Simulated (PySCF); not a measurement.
# 1-cyclopentene-1-carbaldehyde: a tour of settings, part 2 of 2

PySCF 2.14.0. Atoms count from 0.

### Step 5. Excited states and response: WP04/6-311G**

Job settings and geometry (Å):

```
{"job": {"kind": "uv", "xc": "WP04", "basis": "6-311G**", "nstates": 1, "ntriplets": 2, "tda": false, "scf": {"guess": "atom"}}, "charge": 0, "multiplicity": 1}
O      3.127738     0.341967    -0.013130
C      2.270890    -0.487589    -0.199162
C      0.839411    -0.249806    -0.118773
C     -0.120449    -1.153633    -0.342339
C     -1.485582    -0.571875    -0.191866
C     -1.230379     0.800317     0.458187
C      0.257316     1.098244     0.210999
H      2.534728    -1.535043    -0.452563
H      0.033859    -2.182356    -0.621911
H     -1.951700    -0.472889    -1.176957
H     -2.136739    -1.207557     0.409841
H     -1.877974     1.573194     0.049136
H     -1.418653     0.736322     1.530180
H      0.404166     1.771608    -0.636643
H      0.748955     1.547084     1.073086
```

With the program's defaults for keys left out, this is: TDDFT WP04/6-311G**, vertical, gas phase, core orbitals frozen in the response.

What it wrote:

```text
final grid: 121432 points
cycle   1  E = -315.5344290917  dE =  2.002e+00  |g| = 1.587e+00  |ddm| = 3.414e+00
cycle   2  E = -314.6339930258  dE =  9.004e-01  |g| = 2.522e+00  |ddm| = 4.527e+00
cycle   3  E = -316.0028216433  dE = -1.369e+00  |g| = 6.775e-01  |ddm| = 3.915e+00
cycle   4  E = -316.0922969690  dE = -8.948e-02  |g| = 2.299e-01  |ddm| = 7.237e-01
cycle   5  E = -316.1028999895  dE = -1.060e-02  |g| = 6.870e-02  |ddm| = 2.433e-01
cycle   6  E = -316.1037952455  dE = -8.953e-04  |g| = 3.343e-02  |ddm| = 7.846e-02
cycle   7  E = -316.1040822915  dE = -2.870e-04  |g| = 1.082e-02  |ddm| = 3.105e-02
cycle   8  E = -316.1041076427  dE = -2.535e-05  |g| = 1.755e-03  |ddm| = 9.251e-03
cycle   9  E = -316.1041082830  dE = -6.403e-07  |g| = 3.810e-04  |ddm| = 1.601e-03
cycle  10  E = -316.1041083125  dE = -2.943e-08  |g| = 1.627e-04  |ddm| = 4.145e-04
cycle  11  E = -316.1041083190  dE = -6.500e-09  |g| = 1.248e-05  |ddm| = 1.455e-04
cycle  12  E = -316.1041083190  dE = -3.627e-11  |g| = 3.799e-06  |ddm| = 1.494e-05
converged SCF energy = -316.1041083190

Static polarisability (au): isotropic 64.384, principal 42.162 63.231 87.760

Singlet excitations
state   eV       nm        f      main configurations
  1   3.7204    333.3   0.00019   H->L 0.99

Triplet excitations (Tamm-Dancoff, eV): 3.2240 3.3149
```

Wall time 44 s (1 thread of Arm Neoverse N1, shared host); peak memory 0.74 GiB.

Frontier orbitals and where they lie:

| orbital | eV | atoms |
| --- | --- | --- |
| HOMO−3 | -11.10 | C5 29 %, C6 19 %, C4 14 % |
| HOMO−2 | -11.05 | C5 27 %, C6 20 %, C4 10 % |
| HOMO−1 | -8.65 | C3 32 %, C2 31 %, O0 12 % |
| HOMO | -8.34 | O0 68 %, C1 10 %, H7 10 % |
| LUMO | -3.69 | C3 30 %, C1 29 %, O0 22 % |
| LUMO+1 | -0.42 | C2 30 %, C1 25 %, C3 16 % |
| LUMO+2 | -0.20 | H10 16 %, H9 14 %, H12 13 % |

Leading natural transition orbitals of singlet state 1: the hole lies on O0 71 %; H7 13 %; C2 8 %; the particle on C1, C3 about 26 % each; O0 25 %; C2 9 %.

Ground-state properties from the same run:

| property | computed |
| --- | --- |
| dipole moment (D) | 3.75 |
| polarisability (Å³) | 9.54 |
| HOMO–LUMO gap (eV) | 4.65 |
| −ε(HOMO) (eV) | 8.34 |

### Step 6. Nuclear shieldings: PBE0/pcSseg-1

The job, as its differences from that of step 5:

```diff
@@ -1,2 +1,2 @@
-{"job": {"kind": "uv", "xc": "WP04", "basis": "6-311G**", "nstates": 1, "ntriplets": 2, "tda": false, "scf": {"guess": "atom"}}, "charge": 0, "multiplicity": 1}
+{"job": {"kind": "nmr", "xc": "PBE0", "basis": "pcSseg-1", "pop": true}, "charge": 0, "multiplicity": 1}
 O      3.127738     0.341967    -0.013130
```

Method: GIAO PBE0/pcSseg-1 NMR shielding, non-relativistic, gas phase.

What it wrote:

```text
coarse grid: 12568 points
cycle   1  E = -308.0768060036  dE =  1.106e+00  |g| = 7.713e-01  |ddm| = 3.551e+00
cycle   2  E = -307.6631216088  dE =  4.137e-01  |g| = 1.621e+00  |ddm| = 3.127e+00
cycle   3  E = -308.1961851095  dE = -5.331e-01  |g| = 1.595e-01  |ddm| = 2.533e+00
cycle   4  E = -308.2012967588  dE = -5.112e-03  |g| = 8.148e-02  |ddm| = 2.447e-01
cycle   5  E = -308.2028547873  dE = -1.558e-03  |g| = 1.834e-02  |ddm| = 1.017e-01
cycle   6  E = -308.2029166684  dE = -6.188e-05  |g| = 9.402e-03  |ddm| = 2.281e-02
cycle   7  E = -308.2029386717  dE = -2.200e-05  |g| = 1.964e-03  |ddm| = 9.948e-03
cycle   8  E = -308.2029394378  dE = -7.661e-07  |g| = 6.065e-04  |ddm| = 3.069e-03
final grid: 121432 points
cycle   9  E = -308.2569466003  dE = -1.687e-05  |g| = 1.254e-02  |ddm| = 3.074e-02
cycle  10  E = -308.2568598013  dE =  8.680e-05  |g| = 2.436e-02  |ddm| = 3.412e-02
cycle  11  E = -308.2569786900  dE = -1.189e-04  |g| = 2.584e-03  |ddm| = 2.533e-02
cycle  12  E = -308.2569801601  dE = -1.470e-06  |g| = 2.518e-04  |ddm| = 2.606e-03
cycle  13  E = -308.2569801729  dE = -1.287e-08  |g| = 9.439e-05  |ddm| = 3.893e-04
cycle  14  E = -308.2569801748  dE = -1.867e-09  |g| = 2.879e-05  |ddm| = 9.228e-05
cycle  15  E = -308.2569801750  dE = -1.521e-10  |g| = 1.470e-05  |ddm| = 4.109e-05
converged SCF energy = -308.2569801750

GIAO shielding tensors (ppm)
atom      isotropic    diamagn.    paramagn.     s11        s22        s33       span
  0 O     -346.747     397.798    -744.545  -1003.102   -408.427    371.287   1374.389
  1 C       -5.323     241.330    -246.653    -93.885    -15.501     93.417    187.302
  2 C       32.125     264.480    -232.355    -59.340     37.881    117.833    177.172
  3 C       27.595     253.920    -226.325    -80.492     20.272    143.004    223.495
  4 C      148.372     248.656    -100.283    126.679    150.304    168.134     41.456
  5 C      161.542     247.156     -85.614    134.517    174.264    175.844     41.327
  6 C      154.207     245.222     -91.016    132.400    160.114    170.107     37.707
  7 H       21.570      27.212      -5.642     19.430     20.698     24.582      5.152
  8 H       24.939      32.733      -7.794     23.694     24.762     26.362      2.668
  9 H       28.907      29.552      -0.645     24.661     27.192     34.868     10.207
 10 H       28.970      29.550      -0.580     24.527     27.286     35.099     10.572
 11 H       29.611      29.671      -0.060     25.021     27.995     35.817     10.796
 12 H       29.756      30.231      -0.476     24.324     28.593     36.351     12.027
 13 H       29.147      30.272      -1.125     24.697     27.699     35.045     10.348
 14 H       28.931      30.601      -1.671     24.059     27.708     35.025     10.967
```

Run time: 32 s. Hardware: 1 thread of Arm Neoverse N1, shared host; peak memory 0.74 GiB.

Key values: δ C1 192.2, C3 159.3, C2 154.8, C4 38.6, H7 10.15, H8 6.78 ppm.

### Step 7. Side by side: NMR shifts

Shifts (ppm) of some atoms, chosen among heavy atoms and hydrogens apart, with basis size and wall time:

| run | C1 | C3 | C2 | C4 | H7 | H8 | O0 | functions | time |
| --- | --- | --- | --- | --- | --- | --- | --- | --- | --- |
| OLYP/def2-SVP | 174.1 | 145.3 | 141.0 | 37.5 | 9.98 | 6.46 | 623.2 | 138 | 59 s |
| B3LYP/6-31++G** | 178.6 | 147.1 | 145.6 | 37.5 | 10.26 | 6.86 | 591.3 | 174 | 37 s |
| PBE0/pcSseg-1 | 192.2 | 159.3 | 154.8 | 38.6 | 10.15 | 6.78 | 682.8 | 159 | 32 s |

### Step 8. What came out

The summary covers parts 1 to 2.

| quantity | value |
| --- | --- |
| 13C shifts against TMS (OLYP/def2-SVP) | 174.1, 145.3, 141.0, 37.5, 32.4, 25.7 ppm |
| 1H shifts against TMS (OLYP/def2-SVP, means over atoms taken as alike) | 9.98, 6.46, 2.70, 2.55, 1.84 ppm |
| 17O shifts against H2O (OLYP/def2-SVP) | 623.2 ppm |
| surface potential, least and greatest | -1.66 V and 0.98 V |
| largest coupling of the table (LC-wPBE/cc-pVDZ) | 1J(C,H) C1–H7, 161.2 Hz |
| lowest singlet (WP04/6-311G**) | 3.72 eV (333 nm), f = 0.000 |
| lowest triplet | 3.22 eV |
| range of the shift of O0 | 591.3 to 682.8 ppm |

In words: Single values in the summary come from the first run of each kind that ended normally (OLYP/def2-SVP; LC-wPBE/cc-pVDZ; WP04/6-311G**), which need not be the best level. At OLYP/def2-SVP: Shielding is most anisotropic at O0 (span 1272 ppm, paramagnetic term -676 ppm). At OLYP/def2-SVP, counted by nearest atom on the grid, the HOMO lies on O0 70 %; H7 14 %, the LUMO on C1, C3 about 25 % each; O0 23 %. In the run at LC-wPBE/cc-pVDZ, the largest coupling of the table is C1–H7, 161.2 Hz, of which the Fermi-contact term gives 161.2 Hz. Couplings across rotatable bonds belong to this one conformer; where others are populated, the observed values are averages. The first singlet state (HOMO→LUMO 0.99) lies at 3.72 eV and is dark. The lowest triplet lies 0.50 eV below the lowest singlet (triplets in Tamm-Dancoff, singlets in full TDDFT). In ppm, O0 moves most: its shift spreads over 91.5 ppm, from 591.3 (B3LYP/6-31++G**) to 682.8 (PBE0/pcSseg-1). Couplings from bases without tight functions are rough.
